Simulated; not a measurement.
# Ba3B2: a trial structure relaxed

Aim: relax Ba3B2 from this start, anti-A-type sesquioxide type (P-3m1, No. 164), and see where it ends.

Program: an electronic-structure code. Level of theory: DFT PBE, scalar-relativistic, plane waves, PAW. These are calculated values, not measurements.

## (1) The system as given

Symmetry: P-3m1, No. 164, trigonal system. The conventional cell has a = 4.504 Å, b = 4.504 Å, c = 7.008 Å, α = 90.00°, β = 90.00°, γ = 120.00°. Ba (site symmetry -3m) is surrounded by 6 B at 3.12 Å. Ba (site symmetry 3m) is surrounded by 4 B at 2.71 to 2.80 Å. B (site symmetry 3m) is surrounded by 7 Ba at 2.71 to 3.12 Å.

Coordinates:

```xyz
5
Lattice="4.5043 0.0000 0.0000 -2.2522 3.9008 0.0000 0.0000 0.0000 7.0080" Properties=species:S:1:pos:R:3 pbc="T T T"
Ba    0.0000    0.0000    0.0000
Ba    0.0000    2.6006    4.5201
Ba    2.2522    1.3003    2.4878
B     0.0000    2.6006    1.7170
B     2.2522    1.3003    5.2910
```

## (2) Quick check of gap, pressure and forces

Input file input.yaml:

```yaml
crystal:
  lattice:
    - [4.5043072505, 0.0, 0.0]
    - [-2.2521536252, 3.9008445053, 0.0]
    - [0.0, 0.0, 7.0079704176]
  atoms:
    - { symbol: Ba, position: [0.0, 0.0, 0.0] }
    - { symbol: Ba, position: [0.3333333333, 0.6666666667, 0.645] }
    - { symbol: Ba, position: [0.6666666667, 0.3333333333, 0.355] }
    - { symbol: B, position: [0.3333333333, 0.6666666667, 0.245] }
    - { symbol: B, position: [0.6666666667, 0.3333333333, 0.755] }
basis:
  ecutwfc: 420
kpoints:
  mp_grid: { grid: [6, 6, 4] }
hamiltonian:
  xc: pbe
scf:
  occupations: { method: gaussian, width: 0.1 }
  lower_state_search: "off"
output:
  forces: true
  stress: true
  eigenvalues: true
```

Started as:

```sh
dft run input.yaml --threads 1 --pin off --max-ram 2560MiB --backend cpu --events-out ev --progress --plain --runs-dir out
```

Standard output, cut to the lines that bear on the results:

```text
Warning: RAYON_NUM_THREADS=1 ignored (pool sized by the plan → 1); use --threads N
[...]
Pseudopotentials: kind: paw
Pseudopotential: Ba, paw, valence charge 10, recommended cutoff 420 eV (normal), Ba.paw
Pseudopotential: B, paw, valence charge 3, recommended cutoff 420 eV (normal), B.paw
Functional definition: PBE
[...]
Crystal: 5 atoms, lattice volume = 123.134 Å³
Basis set: ecut = 420 eV, 2417 PW (Γ), exchange–correlation on 64×64×96 points (8 copies of the dense FFT grid, shifted against one another)
Bands: 23, of which v1, the nominal top of the filled ones, is band 18 counted from 1 (17 counted from 0)
Symmetry: 12 space group operations
Space group: P-3m1 (ITA 164), of the structure as read, at distance tolerance 5.0e-5 Å
k-points: 24 of 144
[...]
SCF iter   1: F=—  HF=-18155.178319 eV  |F-HF|=—  |Δ(HF+E_count)|=         —  Δρ=3.92e-3  dr2=2.91e-2  ethr=1.77e-3  ⟨swp⟩=10.4  Hψ=3335  notcnv=0
[...]
SCF iter   6: F=-18155.173594 eV  HF=-18155.173594 eV  |F-HF|=2.31e-8  |Δ(HF+E_count)|=   4.69e-7  Δρ=6.26e-6  dr2=9.44e-8  ethr=2.78e-10  ⟨swp⟩=7.2  Hψ=2802  notcnv=0
[...]
SCF converged after 6 iterations
Free energy (F): -18155.173594 eV
[...]
E sigma→0 (E₀):  -18155.157986 eV
Entropy (-TS):   -0.031218 eV (-6.244 meV/atom)
Fermi energy:    10.419668 eV
[...]
--- Forces (eV/Å), atoms counted from 1 ---
  atom   1  Ba    -0.00000000    -0.00000000     0.00000000
  atom   2  Ba    -0.00000000    -0.00000000     0.46056811
  atom   3  Ba     0.00000000     0.00000000    -0.46056811
  atom   4  B      0.00000000    -0.00000000    -0.57190488
  atom   5  B      0.00000000     0.00000000     0.57190488
[...]
--- Stress (GPa, compression-positive) ---
       11.767917       0.000000      -0.000000
        0.000000      11.767917       0.000000
       -0.000000       0.000000       9.610760
  P = ⅓ Tr σ = 11.0489 GPa (110.489 kbar)
--- Band table (eV; the first three rows and the last of 24) ---
  k-point 0: bands = ["-17.3406", "-16.9514", "-16.6169", "-3.0869", "-3.0254", "-2.6876", "-2.6876", "-2.3443", "-2.3443", "-1.6748", "-1.6748", "-1.4889", "4.4892", "5.5487", "9.1860", "9.1860", "9.2204", "9.3478", "9.3478", "10.1698", "11.2358", "11.2358", "12.3966"]
[...]
```

Run time: 5.9 s. Hardware: 1 thread of Arm Neoverse V1, shared host; peak memory 0.37 GiB.

The probe gives pressure 11.0 GPa, largest force 0.57 eV/Å, gap on this mesh none (metal). With stress or forces this large, a rough relaxation on a coarse mesh goes ahead of the careful one.

## (3) A loose first relaxation

input.yaml, as its differences from that of step 2:

```diff
@@ -24 +24,6 @@
   eigenvalues: true
+relax:
+  adjacent_minimum: "off"
+  f_tol: 0.04
+  max_steps: 70
+  cell: { stress_tol: 0.4 }
```

Started as:

```sh
dft run input.yaml --threads 1 --pin off --max-ram 2560MiB --backend cpu --events-out ev --progress --plain --runs-dir out
```

Standard output:

```text
Warning: RAYON_NUM_THREADS=1 ignored (pool sized by the plan → 1); use --threads N
Engine: dft, aarch64-unknown-linux-gnu
[... 4 set-up lines as earlier in the session ...]
  parameter kappa = 0.804
  parameter beta = 0.06672455060314922
  exchange = pbe_x(kappa = kappa, mu = beta*pi^2/3)
  correlation = pbe_c(beta = beta)
Crystal: 5 atoms, lattice volume = 123.134 Å³
Basis set: ecut = 420 eV, 2417 PW (Γ), exchange–correlation on 64×64×96 points (8 copies of the dense FFT grid, shifted against one another)
Bands: 23, of which v1, the nominal top of the filled ones, is band 18 counted from 1 (17 counted from 0)
[... 2 set-up lines as earlier in the session ...]
k-points: 24 of 144
Non-local potential: Ba, projectors of the file, l = 0: 3, l = 1: 2, l = 2: 2, l = 3: 2
Non-local potential: B, projectors of the file, l = 0: 2, l = 1: 2, l = 2: 1
PAW form: soft (Blöchl's): semilocal exchange-correlation on the pseudo side does not see the compensation charge
PAW one-centre angular grid: Ba, 194 points (default); XC on 64 Gauss nodes
PAW one-centre angular grid: B, 110 points (default); XC on 64 Gauss nodes
Initial density: superposition of atomic densities (neutral atoms: chi_scale 0, normalization atom), corrected by the library's trained network
Initial wavefunctions: pseudopotential atomic-orbital guess
Functional: x = pbe(κ = 0.804, μ = 0.2195149727645171), c = pbe(β = 0.06672455060314922)
SCF iter   1: F=—  HF=-18155.178319 eV  |F-HF|=—  |Δ(HF+E_count)|=         —  Δρ=3.92e-3  dr2=2.91e-2  ethr=1.77e-3  ⟨swp⟩=10.4  Hψ=3335  notcnv=0
preconditioner: auto → Kerker (q_TF=auto, 2.223 Å⁻¹)  [metal: Δε(μ)=0.021 eV  Ē_g=9.874 eV  σ=0.100 eV  W_gap=0.12  n_scr=22 (ndim 8)  ℏωp=18.3 eV  f_vac=0.000  D(μ)=6.46/eV (n_scr^D=54)]
SCF iter   2: F=—  HF=-18155.174804 eV  |F-HF|=—  |Δ(HF+E_count)|=   3.52e-3  Δρ=2.27e-3  dr2=1.10e-2  ethr=8.10e-5  ⟨swp⟩=1.2  Hψ=763  notcnv=0
SCF iter   3: F=—  HF=-18155.173572 eV  |F-HF|=—  |Δ(HF+E_count)|=   1.23e-3  Δρ=3.82e-4  dr2=3.10e-4  ethr=3.06e-5  ⟨swp⟩=2.0  Hψ=688  notcnv=0
SCF iter   4: F=—  HF=-18155.173597 eV  |F-HF|=—  |Δ(HF+E_count)|=   2.48e-5  Δρ=9.15e-5  dr2=1.73e-5  ethr=8.61e-7  ⟨swp⟩=2.4  Hψ=981  notcnv=0
SCF iter   5: F=—  HF=-18155.173594 eV  |F-HF|=—  |Δ(HF+E_count)|=   2.84e-6  Δρ=2.56e-5  dr2=1.07e-6  ethr=4.81e-8  ⟨swp⟩=2.7  Hψ=956  notcnv=0
SCF iter   6: F=-18155.173594 eV  HF=-18155.173594 eV  |F-HF|=2.31e-8  |Δ(HF+E_count)|=   4.68e-7  Δρ=6.26e-6  dr2=9.44e-8  ethr=2.78e-10  ⟨swp⟩=7.2  Hψ=2811  notcnv=0
SCF 1 converged in 6 iterations: F = -18155.173594 eV  dr2 = 9.44e-8
relax step   1: F+E_penalty+E_count = -18155.17359446 eV  Δ(F+E_penalty+E_count) = +0.000e0 eV  max|allowed force component| = 5.719e-1 eV/Å  Δτ_max = 0.0000 Å  P = +11.049 GPa  Ω = 123.134 Å³  (6 SCF iters, dr2 threshold 1.00e-7 eV, accepted)
Crystal: 5 atoms, lattice volume = 140.538 Å³
Basis set: ecut = 420 eV, 2743 PW (Γ), exchange–correlation on 64×64×96 points (8 copies of the dense FFT grid, shifted against one another)
Initial density: handed on by an earlier stage of this run
Initial wavefunctions: those handed on with the density
iter 1 solved again at ethr=2.08e-3 eV; its pass at ethr=3.10e-3 eV (dr2=7.48e-1 eV) is discarded
SCF iter   1: F=—  HF=-18156.234230 eV  |F-HF|=—  |Δ(HF+E_count)|=         —  Δρ=1.13e-2  dr2=7.46e-1  ethr=2.08e-3  ⟨swp⟩=1.0  Hψ=4229  notcnv=0
preconditioner: auto → Kerker (q_TF=auto, 2.174 Å⁻¹)  [metal: Δε(μ)=0.031 eV  Ē_g=9.894 eV  σ=0.100 eV  W_gap=0.17  n_scr=22 (ndim 8)  ℏωp=17.2 eV  f_vac=0.000  D(μ)=6.76/eV (n_scr^D=54)]
SCF iter   2: F=—  HF=-18156.127295 eV  |F-HF|=—  |Δ(HF+E_count)|=   1.07e-1  Δρ=6.42e-3  dr2=2.97e-1  ethr=2.07e-3  ⟨swp⟩=2.0  Hψ=605  notcnv=0
SCF iter   3: F=—  HF=-18156.074885 eV  |F-HF|=—  |Δ(HF+E_count)|=   5.24e-2  Δρ=1.46e-3  dr2=6.05e-3  ethr=8.25e-4  ⟨swp⟩=3.1  Hψ=899  notcnv=0
SCF iter   4: F=—  HF=-18156.075965 eV  |F-HF|=—  |Δ(HF+E_count)|=   1.08e-3  Δρ=4.97e-4  dr2=7.83e-4  ethr=1.68e-5  ⟨swp⟩=2.0  Hψ=997  notcnv=0
SCF iter   5: F=—  HF=-18156.075895 eV  |F-HF|=—  |Δ(HF+E_count)|=   7.00e-5  Δρ=1.57e-4  dr2=6.11e-5  ethr=2.18e-6  ⟨swp⟩=2.0  Hψ=711  notcnv=0
SCF iter   6: F=—  HF=-18156.075891 eV  |F-HF|=—  |Δ(HF+E_count)|=   3.44e-6  Δρ=4.67e-5  dr2=5.65e-6  ethr=1.70e-7  ⟨swp⟩=2.0  Hψ=984  notcnv=0
SCF iter   7: F=—  HF=-18156.075892 eV  |F-HF|=—  |Δ(HF+E_count)|=   1.04e-6  Δρ=1.50e-5  dr2=1.18e-6  ethr=1.57e-8  ⟨swp⟩=2.5  Hψ=969  notcnv=0
SCF iter   8: F=-18156.075892 eV  HF=-18156.075892 eV  |F-HF|=2.11e-8  |Δ(HF+E_count)|=   4.20e-8  Δρ=4.61e-6  dr2=1.02e-7  ethr=1.39e-9  ⟨swp⟩=7.8  Hψ=3282  notcnv=0
SCF 2 converged in 8 iterations: F = -18156.075892 eV  dr2 = 1.02e-7
relax step   2: F+E_penalty+E_count = -18156.07589207 eV  Δ(F+E_penalty+E_count) = -9.023e-1 eV  max|allowed force component| = 2.001e-1 eV/Å  Δτ_max = 0.0829 Å  P = +4.273 GPa  Ω = 140.538 Å³  energy of the carried Pulay correction = -3.101e-3 eV  (8 SCF iters, dr2 threshold 5.00e-7 eV, accepted)
Crystal: 5 atoms, lattice volume = 154.631 Å³
Basis set: ecut = 420 eV, 3019 PW (Γ), exchange–correlation on 64×64×96 points (8 copies of the dense FFT grid, shifted against one another)
iter 1 solved again at ethr=7.46e-4 eV; its pass at ethr=3.10e-3 eV (dr2=2.69e-1 eV) is discarded
SCF iter   1: F=—  HF=-18156.406612 eV  |F-HF|=—  |Δ(HF+E_count)|=         —  Δρ=6.96e-3  dr2=2.69e-1  ethr=7.46e-4  ⟨swp⟩=1.3  Hψ=4435  notcnv=0
preconditioner: auto → Kerker (q_TF=auto, 2.140 Å⁻¹)  [metal: Δε(μ)=0.040 eV  Ē_g=9.894 eV  σ=0.100 eV  W_gap=0.22  n_scr=22 (ndim 8)  ℏωp=16.4 eV  f_vac=0.000  D(μ)=6.42/eV (n_scr^D=54)]
SCF iter   2: F=—  HF=-18156.366005 eV  |F-HF|=—  |Δ(HF+E_count)|=   4.06e-2  Δρ=3.76e-3  dr2=9.62e-2  ethr=7.46e-4  ⟨swp⟩=2.7  Hψ=857  notcnv=0
SCF iter   3: F=—  HF=-18156.347507 eV  |F-HF|=—  |Δ(HF+E_count)|=   1.85e-2  Δρ=8.25e-4  dr2=4.16e-3  ethr=2.67e-4  ⟨swp⟩=2.5  Hψ=917  notcnv=0
SCF iter   4: F=—  HF=-18156.347804 eV  |F-HF|=—  |Δ(HF+E_count)|=   2.97e-4  Δρ=2.87e-4  dr2=1.76e-4  ethr=1.15e-5  ⟨swp⟩=2.6  Hψ=987  notcnv=0
SCF iter   5: F=—  HF=-18156.347820 eV  |F-HF|=—  |Δ(HF+E_count)|=   1.63e-5  Δρ=8.37e-5  dr2=2.78e-5  ethr=4.89e-7  ⟨swp⟩=2.4  Hψ=1037  notcnv=0
SCF iter   6: F=—  HF=-18156.347827 eV  |F-HF|=—  |Δ(HF+E_count)|=   6.56e-6  Δρ=2.77e-5  dr2=2.56e-6  ethr=7.73e-8  ⟨swp⟩=2.7  Hψ=984  notcnv=0
SCF iter   7: F=-18156.347827 eV  HF=-18156.347827 eV  |F-HF|=1.15e-7  |Δ(HF+E_count)|=   3.83e-7  Δρ=7.59e-6  dr2=3.82e-7  ethr=1.39e-9  ⟨swp⟩=9.8  Hψ=3705  notcnv=0
SCF 3 converged in 7 iterations: F = -18156.347827 eV  dr2 = 3.82e-7
relax step   3: F+E_penalty+E_count = -18156.34782710 eV  Δ(F+E_penalty+E_count) = -2.719e-1 eV  max|allowed force component| = 1.562e-1 eV/Å  Δτ_max = 0.0985 Å  P = +0.778 GPa  Ω = 154.631 Å³  energy of the carried Pulay correction = -5.330e-3 eV  (7 SCF iters, dr2 threshold 5.00e-7 eV, accepted)
[... from here on, the SCF cycles and remarks between the steps are left out ...]
relax step   4: F+E_penalty+E_count = -18156.38816477 eV  Δ(F+E_penalty+E_count) = -4.034e-2 eV  max|allowed force component| = 1.070e-1 eV/Å  Δτ_max = 0.0614 Å  P = -0.057 GPa  Ω = 158.135 Å³  energy of the carried Pulay correction = -5.850e-3 eV  (6 SCF iters, dr2 threshold 5.00e-7 eV, accepted)
relax step   5: F+E_penalty+E_count = -18156.44382369 eV  Δ(F+E_penalty+E_count) = -5.566e-2 eV  max|allowed force component| = 8.797e-2 eV/Å  Δτ_max = 0.1277 Å  P = -0.676 GPa  Ω = 159.456 Å³  energy of the carried Pulay correction = -6.043e-3 eV  (7 SCF iters, dr2 threshold 5.00e-7 eV, accepted)
relax step   6: F+E_penalty+E_count = -18156.52619265 eV  Δ(F+E_penalty+E_count) = -8.237e-2 eV  max|allowed force component| = 1.245e-1 eV/Å  Δτ_max = 0.1506 Å  P = -0.662 GPa  Ω = 156.735 Å³  energy of the carried Pulay correction = -5.644e-3 eV  (7 SCF iters, dr2 threshold 5.00e-7 eV, accepted)
relax step   7: F+E_penalty+E_count = -18156.55558275 eV  Δ(F+E_penalty+E_count) = -2.939e-2 eV  max|allowed force component| = 8.260e-2 eV/Å  Δτ_max = 0.1601 Å  P = -0.283 GPa  Ω = 153.891 Å³  energy of the carried Pulay correction = -5.219e-3 eV  (8 SCF iters, dr2 threshold 5.00e-7 eV, accepted)
relax step   8: F+E_penalty+E_count = -18156.56716118 eV  Δ(F+E_penalty+E_count) = -1.158e-2 eV  max|allowed force component| = 4.971e-4 eV/Å  Δτ_max = 0.0425 Å  P = +0.319 GPa  Ω = 151.057 Å³  energy of the carried Pulay correction = -4.786e-3 eV  (7 SCF iters, dr2 threshold 5.00e-7 eV, accepted)
relax step   9: F+E_penalty+E_count = -18156.59504873 eV  Δ(F+E_penalty+E_count) = -2.789e-2 eV  max|allowed force component| = 1.669e-3 eV/Å  Δτ_max = 0.0000 Å  P = +0.506 GPa  Ω = 151.057 Å³  stress off target by 6.44e-1 GPa  SCF on the basis re-selected at this cell (its energy is not comparable with the rows above)  (6 SCF iters)
relax step  10: F+E_penalty+E_count = -18156.59859274 eV  Δ(F+E_penalty+E_count) = -3.544e-3 eV  max|allowed force component| = 6.020e-2 eV/Å  Δτ_max = 0.0248 Å  P = -0.012 GPa  Ω = 154.053 Å³  energy of the carried Pulay correction = -4.567e-4 eV  (6 SCF iters, dr2 threshold 5.00e-7 eV, accepted)
relax step  11: F+E_penalty+E_count = -18156.60021045 eV  Δ(F+E_penalty+E_count) = -1.618e-3 eV  max|allowed force component| = 1.632e-2 eV/Å  Δτ_max = 0.0246 Å  P = -0.048 GPa  Ω = 153.930 Å³  energy of the carried Pulay correction = -4.371e-4 eV  (6 SCF iters, dr2 threshold 2.26e-7 eV, accepted)
iter 1 solved again at ethr=2.94e-7 eV; its pass at ethr=3.10e-3 eV (dr2=1.06e-4 eV) is discarded
SCF iter   1: F=—  HF=-18156.600616 eV  |F-HF|=—  |Δ(HF+E_count)|=         —  Δρ=1.41e-5  dr2=6.89e-8  ethr=2.94e-7  ⟨swp⟩=3.1  Hψ=4698  notcnv=0
eigensolver tolerance schedule: the retry pair's looser diagonalisation over-reported the residual by 1534.10 of it (diagonalisation noise at 0.17 of the residual, at the tolerance the schedule requests for it); recorded, not acted on — ethr = c·dr2/N_el stays at c = 1.0e-1
preconditioner: auto → Kerker (q_TF=auto, 2.142 Å⁻¹)  [metal: Δε(μ)=0.003 eV  Ē_g=9.938 eV  σ=0.100 eV  W_gap=0.02  n_scr=22 (ndim 8)  ℏωp=16.4 eV  f_vac=0.000  D(μ)=5.62/eV (n_scr^D=40)]
SCF iter   2: F=—  HF=-18156.600632 eV  |F-HF|=—  |Δ(HF+E_count)|=   1.60e-5  Δρ=7.62e-6  dr2=1.42e-8  ethr=1.91e-10  ⟨swp⟩=2.8  Hψ=1171  notcnv=0
iter 3 did not close the SCF: its close was put off for the readings that it lacked (scf_convergence_deferred on its scf_iter line)
SCF iter   3: F=-18156.600632 eV  HF=-18156.600632 eV  |F-HF|=7.18e-9  |Δ(HF+E_count)|=   2.09e-7  Δρ=1.66e-6  dr2=2.12e-9  ethr=3.94e-11  ⟨swp⟩=2.9  Hψ=1004  notcnv=0
iter 4 did not close the SCF: its close was put off for the readings that it lacked (scf_convergence_deferred on its scf_iter line)
SCF iter   4: F=-18156.600632 eV  HF=-18156.600632 eV  |F-HF|=1.31e-10  |Δ(HF+E_count)|=   7.41e-9  Δρ=3.10e-7  dr2=2.58e-10  ethr=5.90e-12  ⟨swp⟩=2.0  Hψ=718  notcnv=0
iter 5 did not close the SCF: its close was put off for the readings that it lacked (scf_convergence_deferred on its scf_iter line)
SCF iter   5: F=-18156.600632 eV  HF=-18156.600632 eV  |F-HF|=1.09e-11  |Δ(HF+E_count)|=  1.82e-10  Δρ=6.62e-8  dr2=1.51e-11  ethr=1.00e-12  ⟨swp⟩=2.6  Hψ=834  notcnv=0
SCF iter   6: F=-18156.600632 eV  HF=-18156.600632 eV  |F-HF|=0.00e0  |Δ(HF+E_count)|=  1.09e-11  Δρ=2.11e-8  dr2=1.81e-12  ethr=1.00e-12  ⟨swp⟩=2.3  Hψ=1735  notcnv=0
SCF 12 converged in 6 iterations: F = -18156.600632 eV  dr2 = 1.81e-12
relax step  12: F+E_penalty+E_count = -18156.60063210 eV  Δ(F+E_penalty+E_count) = -4.217e-4 eV  max|allowed force component| = 1.632e-2 eV/Å  Δτ_max = 0.0000 Å  P = -0.049 GPa  Ω = 153.930 Å³  stress off target by 5.04e-2 GPa  SCF on the basis re-selected at this cell (its energy is not comparable with the rows above)  (6 SCF iters)
basis re-selected at this cell: Δ(F+E_penalty+E_count) = -4.217e-4 eV, ΔP = -0.000 GPa vs the last step (what re-selecting the basis moved, of the pressure what is left beyond the Pulay correction that the steps carried, after the strain that the cell walked since its last selection, with what the two solves' SCF thresholds leave and, on support functions, any second-order correction that the steps lacked; it is no measure of the basis error at this ecutwfc). This SCF's stress stands 5.04e-2 GPa from its target on what of the cell is left free (relax.cell.stress_tol is 4.00e-1 GPa) and its largest allowed force component is 1.63e-2 eV/Å (relax.f_tol is 4.00e-2 eV/Å): within both
SCF converged after 6 iterations
Free energy (F): -18156.600632 eV
Harris-Foulkes:  -18156.600632 eV  (|F-HF|=0.00e0)
Internal energy: -18156.572507 eV  (E = F + TS)
E sigma→0 (E₀):  -18156.586570 eV
Entropy (-TS):   -0.028125 eV (-5.625 meV/atom)
Fermi energy:    8.026564 eV
--- Per-component energies (eV) ---
  E_band       = -141.756559
  E_kinetic    = 585.513148
  E_local      = -931.687063  (includes V_loc(G=0)·N_el)
  E_nonlocal   = 199.548014
  E_hartree    = 296.795854
  E_xc         = -562.909744
  E_vxc        = -476.140231  (∫ρ·V_xc dr)
  E_paw        = -15834.666090  (= ΣΔE_a)
  E_vpaw       = -112.582143  (= ΣTr[D̂ρ^β])
  E_aug_tail   = -0.000009  (compensation charges beyond the density's cutoff)
  E_ewald      = -1909.166618
  E_smearing   = -0.028125  (= −TS)
  E_closure    = 0.000000  (closes the sum)
  Σ components = -18156.600632   (vs F -18156.600632, Δ=0.00e0)
--- Forces (eV/Å), atoms counted from 1 ---
  atom   1  Ba     0.00000000    -0.00000000     0.00000000
  atom   2  Ba     0.00000000    -0.00000000     0.01632496
  atom   3  Ba    -0.00000000     0.00000000    -0.01632496
  atom   4  B      0.00000000    -0.00000000     0.00560661
  atom   5  B      0.00000000     0.00000000    -0.00560661
  max |Σ_I F_I| component: 1.85e-17 eV/Å
--- Stress (GPa, compression-positive) ---
       -0.047874      -0.000000      -0.000000
       -0.000000      -0.047874      -0.000000
       -0.000000      -0.000000      -0.050375
  P = ⅓ Tr σ = -0.0487 GPa (-0.487 kbar)
--- Band table (eV; the first three rows and the last of 24) ---
  k-point 0: bands = ["-20.0040", "-19.7711", "-19.6834", "-5.4142", "-5.3805", "-5.3805", "-5.3445", "-5.3001", "-5.3001", "-4.6761", "-4.6431", "-4.6431", "2.0275", "3.0792", "6.7340", "6.7340", "6.9672", "7.8714", "7.8714", "8.5970", "8.5970", "9.1723", "9.6683"]
  k-point 1: bands = ["-19.9815", "-19.8249", "-19.6520", "-5.4675", "-5.4675", "-5.4544", "-5.2336", "-5.1550", "-5.1550", "-4.7844", "-4.7053", "-4.7053", "2.2941", "3.1816", "6.4940", "6.4940", "6.7036", "8.1217", "8.1217", "8.1669", "8.9644", "8.9644", "9.7204"]
  k-point 2: bands = ["-19.9386", "-19.8874", "-19.6326", "-5.5078", "-5.5078", "-5.4724", "-5.0295", "-5.0199", "-5.0199", "-5.0072", "-4.8041", "-4.8041", "2.6414", "3.2461", "6.3248", "6.3248", "6.3782", "7.4920", "8.2913", "8.2913", "9.5139", "9.5139", "10.1063"]
  k-point 23: bands = ["-19.8279", "-19.8279", "-19.7950", "-5.8661", "-5.8661", "-5.8202", "-4.9842", "-4.8749", "-4.8749", "-4.7637", "-4.6761", "-4.6761", "3.2205", "3.2205", "7.0548", "7.0548", "7.0674", "7.9113", "7.9113", "8.4769", "9.5439", "9.8369", "10.4033"]
--- Relaxed structure (10 steps of the walk, 10 accepted, 2 SCFs on fresh bases) ---
  F+E_penalty+E_count = -18156.60063210 eV   max|allowed force component| = 1.632e-2 eV/Å   (the final SCF, on the basis selected at the relaxed cell)
  cell:  # Å, volume = 153.9296 Å³
    - [5.276334406441104, -3.3815345753199556e-11, 6.974860331544034e-34]
    - [-2.6381672031912675, 4.569439634856791, 3.703362832890228e-33]
    - [1.085174970414167e-33, 7.27971542652837e-33, 6.384498510782353]
  atoms:
    - { symbol: Ba, position: [1.281037968443428e-34, 2.847126051146206e-34, -1.9802862998624277e-19] }
    - { symbol: Ba, position: [0.3333333333333333, 0.6666666666666666, 0.6869416182692791] }
    - { symbol: Ba, position: [0.6666666666666666, 0.33333333333333326, 0.31305838173072087] }
    - { symbol: B, position: [0.3333333333333333, 0.6666666666666666, 0.17056631011291865] }
    - { symbol: B, position: [0.6666666666666666, 0.33333333333333326, 0.8294336898870813] }
```

Run time: 83 s. Hardware: 1 thread of Arm Neoverse V1, shared host; peak memory 0.41 GiB.

The steps of the relaxation:

```
step  E - E(step 1) (eV/cell)  largest force component (eV/Å)  pressure (GPa)  volume (Å³)
   1                   0.0000                          0.5719           11.05       123.13
   2                  -0.9023                          0.2001            4.27       140.54
   3                  -1.1742                          0.1562            0.78       154.63
   4                  -1.2146                          0.1070           -0.06       158.13
   5                  -1.2702                          0.0880           -0.68       159.46
   6                  -1.3526                          0.1245           -0.66       156.73
   7                  -1.3820                          0.0826           -0.28       153.89
   8                  -1.3936                          0.0005            0.32       151.06
   9                  -1.4215                          0.0017            0.51       151.06
  10                  -1.4250                          0.0602           -0.01       154.05
  11                  -1.4266                          0.0163           -0.05       153.93
  12                  -1.4270                          0.0163           -0.05       153.93
```

Step 1 is the start. Steps 9, 12 each repeat the geometry before them on a plane-wave basis chosen anew, so the energy can jump there without any move.

|  | before | after | change |
| --- | --- | --- | --- |
| a (Å) | 4.504 | 5.276 | +17.1 % |
| b (Å) | 4.504 | 5.276 | +17.1 % |
| c (Å) | 7.008 | 6.384 | -8.9 % |
| volume (Å³/atom) | 24.63 | 30.79 | +25.0 % |
| shortest distance (Å) | 2.712 | 3.088 | +13.8 % |
| space group (0.01 Å) | P-3m1 | P-3m1 | same |

Forces and stress were held to the start's 12 operations: a distortion of lower symmetry was not tested.

(Part 1 of 2 ends here.)
